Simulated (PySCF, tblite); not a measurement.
# C4H10AsBO2: infrared bands, NMR shifts, spin-spin couplings, electronic excitations and core binding energies in gas and solvents

Aim: compute the infrared bands, NMR shifts, spin-spin couplings, electronic excitations and core binding energies of C4H10AsBO2 (`OB(O)[C@@H]1CCC[AsH]1`), and see what a dielectric continuum does where one was used.

Programs: tblite 0.8.0 and PySCF 2.14.0, with density-fitted response routines of our own. Each step states its level of theory. These are calculated values for one molecule, in the gas phase or a continuum, unless marked as measured. Atoms are numbered from 0 throughout.

### 1 Starting geometry

18 atoms, charge 0, multiplicity 1; geometry from: force field or distance geometry start.

Bonds of the start (Å): O0–B1 1.45, B1–O2 1.48, B1–C3 1.59, C3–C4 1.52, C4–C5 1.52, C5–C6 1.52, C6–As7 1.97, As7–C3 1.97, O0–H8 0.99, O2–H9 0.99, C3–H10 1.12, C4–H11 1.12, C4–H12 1.11, C5–H13 1.11, C5–H14 1.10, C6–H15 1.10, C6–H16 1.11, As7–H17 1.57.

### 2 Optimising the geometry with GFN2-xTB

What the job is given:

```
{"job": {"kind": "relax", "xc": "GFN2-xTB", "basis": "xTB"}, "charge": 0, "multiplicity": 1}
O      1.980900     1.110800    -1.566500
B      2.003600     0.210200    -0.430600
O      3.291300    -0.366500     0.016600
C      0.661600    -0.166300     0.342000
C     -0.358400    -0.857500    -0.555800
C     -1.747500    -0.659200     0.036800
C     -1.902000     0.817300     0.380900
As    -0.174800     1.448300     1.100600
H      2.108900     2.011700    -1.175400
H      3.364800    -1.205500    -0.497400
H      0.909700    -0.857000     1.190500
H     -0.353200    -0.405700    -1.578800
H     -0.135200    -1.938400    -0.648800
H     -1.830700    -1.270000     0.961800
H     -2.532200    -0.968300    -0.676100
H     -2.143000     1.393600    -0.521300
H     -2.710400     0.963500     1.134600
H     -0.442300     0.745400     2.475000
```

On the command line:

```console
OMP_NUM_THREADS=1 python probes_run.py task.json out
```

This one command runs all jobs of the session in turn.

Log:

```text
step      E/eV     max force
  0    -691.89116    2.676
  1    -692.16295    1.676
  2    -692.27627    0.844
  3    -692.29528    0.529
  4    -692.32125    0.523
  5    -692.33477    0.437
  6    -692.36317    0.562
  7    -692.39147    0.654
  8    -692.44544    1.347
  9    -692.52342    1.457
 10    -692.72379    1.402
 11    -692.50020    4.947
 12    -692.90835    1.257
 13    -692.97194    1.274
 14    -693.09388    0.968
 15    -693.12179    1.618
 16    -693.18735    0.574
 17    -693.21274    0.531
 18    -693.24759    0.384
 19    -693.26089    0.334
 20    -693.27366    0.213
 21    -693.27965    0.198
 22    -693.28429    0.167
 23    -693.28854    0.153
 24    -693.29249    0.168
 25    -693.29718    0.204
 26    -693.30211    0.177
 27    -693.30621    0.151
 28    -693.30889    0.135
 29    -693.31080    0.113
 30    -693.31260    0.113
 31    -693.31439    0.108
 32    -693.31578    0.099
 33    -693.31677    0.105
 34    -693.31756    0.087
 35    -693.31821    0.054
 36    -693.31860    0.041
 37    -693.31881    0.032
 38    -693.31895    0.026
 39    -693.31907    0.027
 40    -693.31918    0.025
 41    -693.31928    0.024
 42    -693.31936    0.021
 43    -693.31941    0.015
 44    -693.31944    0.015
 45    -693.31947    0.017
 46    -693.31951    0.023
 47    -693.31957    0.025
 48    -693.31964    0.020
 49    -693.31970    0.021
 50    -693.31977    0.021
 51    -693.31985    0.027
 52    -693.31995    0.028
 53    -693.32004    0.020
 54    -693.32010    0.017
 55    -693.32016    0.021
 56    -693.32023    0.028
 57    -693.32030    0.022
 58    -693.32035    0.021
 59    -693.32039    0.018
 60    -693.32044    0.019
 61    -693.32050    0.022
 62    -693.32057    0.020
 63    -693.32064    0.023
 64    -693.32072    0.027
 65    -693.32087    0.043
 66    -693.32110    0.054
 67    -693.32138    0.058
 68    -693.32166    0.056
 69    -693.32194    0.045
 70    -693.32228    0.062
 71    -693.32275    0.077
 72    -693.32330    0.066
 73    -693.32382    0.060
 74    -693.32422    0.056
 75    -693.32432    0.067
 76    -693.32463    0.088
 77    -693.32499    0.047
 78    -693.32525    0.025
 79    -693.32565    0.036
 80    -693.32577    0.030
 81    -693.32588    0.024
 82    -693.32596    0.023
 83    -693.32603    0.023
 84    -693.32611    0.023
 85    -693.32620    0.022
 86    -693.32630    0.020
 87    -693.32640    0.025
 88    -693.32649    0.025
 89    -693.32655    0.017
 90    -693.32662    0.019
 91    -693.32668    0.018
 92    -693.32675    0.025
 93    -693.32683    0.021
 94    -693.32690    0.022
 95    -693.32698    0.024
 96    -693.32707    0.023
 97    -693.32720    0.037
 98    -693.32735    0.031
 99    -693.32746    0.039
100    -693.32754    0.029
101    -693.32761    0.022
102    -693.32769    0.022
103    -693.32774    0.020
104    -693.32780    0.019
105    -693.32783    0.012
106    -693.32787    0.013
107    -693.32790    0.014
108    -693.32793    0.010
109    -693.32796    0.013
110    -693.32799    0.020
111    -693.32801    0.009
```

Step by step: (not every step is listed)

```csv
step,energy from step 0 (eV),largest force (eV/Å)
0,0.0000,2.6763
1,-0.2718,1.6756
2,-0.3851,0.8442
3,-0.4041,0.5294
4,-0.4301,0.5230
5,-0.4436,0.4371
6,-0.4720,0.5624
7,-0.5003,0.6540
8,-0.5543,1.3474
17,-1.3216,0.5309
26,-1.4109,0.1765
35,-1.4271,0.0542
44,-1.4283,0.0150
53,-1.4289,0.0197
62,-1.4294,0.0200
71,-1.4316,0.0773
80,-1.4346,0.0296
89,-1.4354,0.0166
98,-1.4362,0.0308
106,-1.4367,0.0133
107,-1.4367,0.0141
108,-1.4368,0.0103
109,-1.4368,0.0135
110,-1.4368,0.0201
111,-1.4368,0.0094
```

Close pairs (by a distance rule), those that changed most:

```csv
bond,before (Å),after (Å),change (Å)
B1–O2,1.480,1.360,-0.120
O0–B1,1.450,1.351,-0.099
C3–As7,1.970,2.011,+0.041
As7–H17,1.567,1.528,-0.039
O0–H8,0.990,0.959,-0.032
O2–H9,0.987,0.955,-0.032
C3–H10,1.122,1.096,-0.026
C4–H11,1.118,1.094,-0.024
```

The final coordinates are the input of the step that follows.

### 3 Vibrational analysis with GFN2-xTB

What the job is given:

```
{"job": {"kind": "ir", "xc": "GFN2-xTB", "basis": "xTB"}, "charge": 0, "multiplicity": 1}
O      2.038766     1.656381    -0.698075
B      1.971206     0.335381    -0.424475
O      2.967990    -0.469630    -0.881865
C      0.688329    -0.130018     0.390932
C     -0.322566    -0.887035    -0.488164
C     -1.708963    -0.735260     0.125905
C     -1.948756     0.757198     0.300409
As    -0.276829     1.486135     1.099617
H      2.799182     1.933311    -1.211979
H      2.896658    -1.399873    -0.677866
H      0.959720    -0.767219     1.240674
H     -0.334607    -0.448789    -1.490663
H     -0.045280    -1.940402    -0.587719
H     -1.726646    -1.228736     1.102087
H     -2.471550    -1.199512    -0.505581
H     -2.101878     1.228713    -0.675169
H     -2.825980     0.969077     0.913862
H     -0.567555     0.846595     2.456411
```

Log:

```text
mode    cm-1     km/mol
  1      16.4      0.47
  2      57.1      1.16
  3     128.1      1.99
  4     188.5      1.83
  5     276.9      0.39
  6     281.8      1.43
  7     329.1      7.21
  8     418.8     15.30
  9     491.5     14.54
 10     546.2     50.50
 11     556.1     43.73
 12     565.0     27.07
 13     599.1     28.88
 14     650.4    270.76
 15     675.6     13.62
 16     732.3     31.76
 17     816.8     23.60
 18     842.4     29.26
 19     900.5      1.56
 20     935.9      7.81
 21     947.5    171.65
 22     969.5     85.90
 23     982.5     28.78
 24    1018.6      8.25
 25    1065.1      8.76
 26    1086.6     16.72
 27    1107.1     54.98
 28    1139.3     12.68
 29    1210.1     37.45
 30    1236.8     38.38
 31    1249.0     65.39
 32    1269.1    274.41
 33    1282.8    340.87
 34    1317.9     10.14
 35    1333.5     10.69
 36    1454.6      0.11
 37    1484.6      1.80
 38    1497.4      0.03
 39    1771.5    879.71
 40    2894.2     44.66
 41    2926.6     22.89
 42    2934.9     45.64
 43    2943.5     86.37
 44    2952.5     89.50
 45    2957.2     91.08
 46    2966.2     56.23
 47    3597.4      8.40
 48    3661.3     13.55
```

Which atoms move in the most intense modes:

```csv
cm⁻¹,km/mol,atoms
650,270.8,"H8 70 %, B1 13 %, O0 11 %"
948,171.7,"H9 71 %, O2 12 %"
1269,274.4,"B1 38 %, C3 14 %, H10 13 %"
1283,340.9,"B1 68 %, O0 16 %"
1772,879.7,H17 98 %
2944,86.4,"H14 47 %, H12 27 %, H13 11 %"
2952,89.5,"H13 47 %, H11 30 %"
2957,91.1,"H12 28 %, H14 27 %, H11 27 %"
```

### 4 Relaxing the molecule at PBE0-D3(BJ)/def2-SVP

What the job is given:

```
{"job": {"xc": "PBE0", "basis": "def2-SVP", "d3": "d3bj", "grid": 1, "shake": 0.01, "kind": "geom"}, "charge": 0, "multiplicity": 1}
O      2.059180     1.630820    -0.693890
B      1.965530     0.330850    -0.426630
O      2.947790    -0.471950    -0.890520
C      0.721560    -0.127760     0.387410
C     -0.325380    -0.893720    -0.498720
C     -1.712870    -0.730440     0.123520
C     -1.939180     0.755200     0.300650
As    -0.261370     1.491590     1.094560
H      2.797350     1.938720    -1.192630
H      2.893960    -1.402310    -0.667840
H      0.950860    -0.770140     1.249500
H     -0.328800    -0.447870    -1.483960
H     -0.073560    -1.930190    -0.597320
H     -1.743330    -1.225970     1.109090
H     -2.476000    -1.210280    -0.505320
H     -2.102410     1.242770    -0.667690
H     -2.824040     0.980190     0.911810
H     -0.576810     0.852440     2.462240
```

Log:

```text
step   0  E = -2568.57289184  max force = 0.025518
step   1  E = -2568.57909053  max force = 0.004364
step   2  E = -2568.57939064  max force = 0.002923
step   3  E = -2568.57945344  max force = 0.002342
step   4  E = -2568.57957592  max force = 0.001208
step   5  E = -2568.57980977  max force = 0.001352
step   6  E = -2568.58011516  max force = 0.011730
step   7  E = -2568.58082208  max force = 0.007317
step   8  E = -2568.58260971  max force = 0.003997
step   9  E = -2568.58355676  max force = 0.003194
step  10  E = -2568.58381468  max force = 0.002234
step  11  E = -2568.58391247  max force = 0.001135
step  12  E = -2568.58400925  max force = 0.001040
step  13  E = -2568.58406090  max force = 0.001380
step  14  E = -2568.58408475  max force = 0.001517
step  15  E = -2568.58410962  max force = 0.000965
step  16  E = -2568.58410728  max force = 0.000688
step  17  E = -2568.58412264  max force = 0.000712
step  18  E = -2568.58409721  max force = 0.000679
step  19  E = -2568.58411656  max force = 0.000573
step  20  E = -2568.58411413  max force = 0.000306
step  21  E = -2568.58411239  max force = 0.000167
optimisation converged
```

Run time: 6.9 min. Hardware: 1 thread of Arm Neoverse V1, shared host; peak memory 0.79 GiB.

Relaxation path:

```csv
step,energy from step 0 (eV),largest force component (eV/Å)
0,0.0000,1.3122
1,-0.1687,0.2244
2,-0.1768,0.1503
3,-0.1786,0.1204
4,-0.1819,0.0621
5,-0.1882,0.0695
6,-0.1966,0.6032
7,-0.2158,0.3763
8,-0.2644,0.2055
9,-0.2902,0.1642
10,-0.2972,0.1149
11,-0.2999,0.0584
12,-0.3025,0.0535
13,-0.3039,0.0710
14,-0.3046,0.0780
15,-0.3053,0.0496
16,-0.3052,0.0354
17,-0.3056,0.0366
18,-0.3049,0.0349
19,-0.3054,0.0295
20,-0.3054,0.0157
21,-0.3053,0.0086
```

Distances of close pairs at the start and the end, largest changes first:

```csv
bond,before (Å),after (Å),change (Å)
C3–C4,1.571,1.535,-0.036
C4–H12,1.071,1.103,+0.032
O0–B1,1.330,1.361,+0.031
C4–H11,1.081,1.103,+0.021
O0–H8,0.943,0.964,+0.021
B1–O2,1.351,1.369,+0.018
B1–C3,1.556,1.572,+0.016
C6–As7,1.997,1.981,-0.015
```

The final coordinates are the input of the step that follows.

```csv
at the end point,value
point group (found at 0.08 Å tolerance),C1
"rotational constants (GHz, main isotopes)","2.099, 1.068, 0.842"
dipole moment (D),1.37
```

### 5 Nuclear shieldings: PBE0/pcSseg-1

What the job is given:

```
{"job": {"kind": "nmr", "xc": "PBE0", "basis": "pcSseg-1"}, "charge": 0, "multiplicity": 1}
O      1.854566     1.000915    -1.511327
B      1.969944     0.285591    -0.358921
O      3.216461     0.182735     0.197060
C      0.668893    -0.333754     0.269523
C     -0.396973    -0.786430    -0.738520
C     -1.790884    -0.633784    -0.139484
C     -1.897121     0.778839     0.415758
As    -0.196974     1.131791     1.370354
H      2.702049     1.373593    -1.778446
H      3.225712    -0.336530     1.005112
H      0.903511    -1.141143     0.981644
H     -0.322174    -0.157349    -1.641109
H     -0.207212    -1.823026    -1.063858
H     -1.931036    -1.363381     0.677576
H     -2.574506    -0.837537    -0.889562
H     -1.971089     1.520491    -0.395673
H     -2.751761     0.932535     1.090742
H     -0.538727     0.217534     2.550171
```

Level: GIAO PBE0/pcSseg-1 NMR shielding, non-relativistic, gas phase.

Log:

```text
coarse grid: 68312 points
cycle   1  E = -2568.6462952745  dE =  1.505e-01  |g| = 1.118e+00  |ddm| = 3.876e+00
cycle   2  E = -2568.5081524273  dE =  1.381e-01  |g| = 1.342e+00  |ddm| = 1.534e+00
cycle   3  E = -2568.8084864898  dE = -3.003e-01  |g| = 1.544e-01  |ddm| = 1.027e+00
cycle   4  E = -2568.8126810093  dE = -4.195e-03  |g| = 4.142e-02  |ddm| = 1.242e-01
cycle   5  E = -2568.8128931759  dE = -2.122e-04  |g| = 1.455e-02  |ddm| = 3.784e-02
cycle   6  E = -2568.8129394230  dE = -4.625e-05  |g| = 2.645e-03  |ddm| = 1.400e-02
cycle   7  E = -2568.8129405097  dE = -1.087e-06  |g| = 6.453e-04  |ddm| = 2.168e-03
final grid: 145256 points
cycle   8  E = -2568.8128641792  dE = -7.231e-08  |g| = 8.388e-04  |ddm| = 2.965e-03
cycle   9  E = -2568.8128640438  dE =  1.353e-07  |g| = 1.225e-03  |ddm| = 1.710e-03
cycle  10  E = -2568.8128643069  dE = -2.631e-07  |g| = 1.097e-04  |ddm| = 9.214e-04
cycle  11  E = -2568.8128643092  dE = -2.243e-09  |g| = 1.498e-05  |ddm| = 1.055e-04
cycle  12  E = -2568.8128643092  dE = -5.321e-11  |g| = 3.643e-06  |ddm| = 1.683e-05
converged SCF energy = -2568.8128643092

GIAO shielding tensors (ppm)
atom      isotropic    diamagn.    paramagn.     s11        s22        s33       span
  0 O      220.372     386.287    -165.915    125.777    254.324    281.015    155.238
  1 B       68.570     193.161    -124.591     43.116     69.469     93.124     50.008
  2 O      205.608     385.380    -179.772     98.775    250.963    267.086    168.311
  3 C      164.171     254.562     -90.391    134.168    165.932    192.414     58.246
  4 C      149.364     246.025     -96.661    118.369    161.662    168.060     49.691
  5 C      145.952     247.597    -101.645    118.518    153.132    166.205     47.687
  6 C      156.744     249.232     -92.487    129.983    161.897    178.353     48.370
  7 As    1433.292    2874.677   -1441.384   1141.662   1553.381   1604.834    463.172
  8 H       27.730      28.141      -0.411     21.602     23.011     38.577     16.975
  9 H       27.807      31.944      -4.137     21.510     26.015     35.896     14.386
 10 H       30.222      34.114      -3.892     25.952     27.003     37.711     11.759
 11 H       29.667      31.062      -1.395     23.523     29.404     36.073     12.550
 12 H       29.218      30.385      -1.167     23.281     27.487     36.887     13.606
 13 H       29.970      30.875      -0.905     25.516     27.121     37.272     11.756
 14 H       29.025      28.974       0.052     23.281     26.288     37.507     14.226
 15 H       30.009      30.082      -0.073     24.564     27.214     38.250     13.686
 16 H       29.413      29.361       0.052     23.772     26.495     37.972     14.199
 17 H       27.863      30.768      -2.905     21.283     23.455     38.851     17.568
```

It took 49 s on 1 thread of Arm Neoverse V1, shared host; peak memory 1.2 GiB.

Shifts follow as δ = σ(reference) − σ, with reference shieldings (ppm) from runs at the same level and on the same kind of geometry: ¹H TMS 31.27, ¹³C TMS 184.4, ¹⁷O H2O 334.6, ¹¹B BF3·OEt2 100.7, ⁷⁵As AsH3 1910. The references are single molecules in the gas phase, so shifts against H2O, NH3, PH3, H3PO4 or CFCl3 are not on the usual liquid scales and can be off by tens of ppm. Shifts against hydride references such as AlH4− lie on their own scale. Atoms listed in one row are averaged.

```csv
atoms,environment,σ (ppm),δ (ppm)
C5,sp3 CH2 in a ring,146.0,38.5
C4,sp3 CH2 in a ring,149.4,35.0
C6,sp3 CH2 bonded to As,156.7,27.7
C3,sp3 CH bonded to As and B,164.2,20.2
"H8, H9",hydrogen on an oxygen bonded to B,27.77,3.50
H17,"hydrogen on an arsenic bonded to 2 C, in a 5-membered ring",27.86,3.40
H14,hydrogen on an sp3 CH2 in a ring,29.03,2.24
H12,hydrogen on an sp3 CH2 in a ring,29.22,2.05
H16,hydrogen on an sp3 CH2 bonded to As,29.41,1.85
H11,hydrogen on an sp3 CH2 in a ring,29.67,1.60
H13,hydrogen on an sp3 CH2 in a ring,29.97,1.30
H15,hydrogen on an sp3 CH2 bonded to As,30.01,1.26
H10,hydrogen on an sp3 CH bonded to As and B,30.22,1.04
"O0, O2","oxygen bonded to B, H",213.0,121.6
B1,"boron bonded to C, 2 O",68.6,32.2
As7,"arsenic bonded to 2 C, H, in a 5-membered ring",1433,477
```

The run also stored atomic charges by several schemes (e):

```csv
atoms,Mulliken,IAO,Hirshfeld,ESP fit
"O0, O2",-0.42,-0.55,-0.26,-0.64
B1,0.66,0.49,0.22,0.33
C3,-0.62,-0.43,-0.15,0.26
C4,-0.18,-0.24,-0.07,0.03
C5,-0.20,-0.25,-0.07,-0.13
C6,-0.36,-0.43,-0.12,0.00
As7,0.08,0.33,0.16,-0.24
```

Mayer bond orders: O0–B1 1.22, B1–O2 1.23, B1–C3 0.87, C3–C4 0.99, C4–C5 1.04, C5–C6 1.00, C6–As7 1.02, As7–C3 0.98.

Ring of atoms C3, C4, C5, C6, As7: NICS(0) -7.2, NICS(1) -4.7, NICS(1)zz -4.1 ppm (means of both faces). The ring holds saturated atoms, so no π current runs round it: these values come from its σ bonds, any local π bonds and neighbouring rings, and say nothing of aromaticity.

Orbitals, density, ELF and potential are computed afterwards from the orbital file.

Frontier orbitals at PBE0/pcSseg-1, with the share of their density that lies nearest to each atom:

```csv
orbital,energy (eV),lies on
HOMO,-6.86,"As7 62 %; H17 10 %; C3, C6 about 7 % each"
LUMO,0.47,As7 34 %; H9 11 %; C3 11 %
```

ELF in a plane through or near 5 of the atoms.

Ten even steps from '0' (0.00) to '9' (1.00):
```
0000000000000000000000000000
0000000000000000000000000000
0000000000000000000000000000
0000000000000000000000000000
0000000000000221000000000000
0000000000003885001664000000
0000000121005997108999600000
0000000022003887449999700000
0000110122323543955998300000
0004677642885986712531000000
0015888863866361256620000000
0003677741464641013200000000
0000279960045411100000000000
0000169950011026730000000000
0000014400000189994000000000
0000000000000399996000000000
0000000000000179971000000000
0000000000000000000000000000
0000000000000000000000000000
0000000000000000000000000000
```
The map spans 11.5 Å across and 10.1 Å up, centred on the molecule. Atoms in the plane (x, y in Å): C3 (-0.6, -0.3), C4 (0.4, 0.8), C5 (1.8, 0.4), H9 (-3.0, -1.4), H14 (2.5, 1.3).

On the surface of density 0.002 e/bohr³ the electrostatic potential runs from -1.23 V near O0 to 2.16 V near H9.

(Part 1 of 3 ends here.)
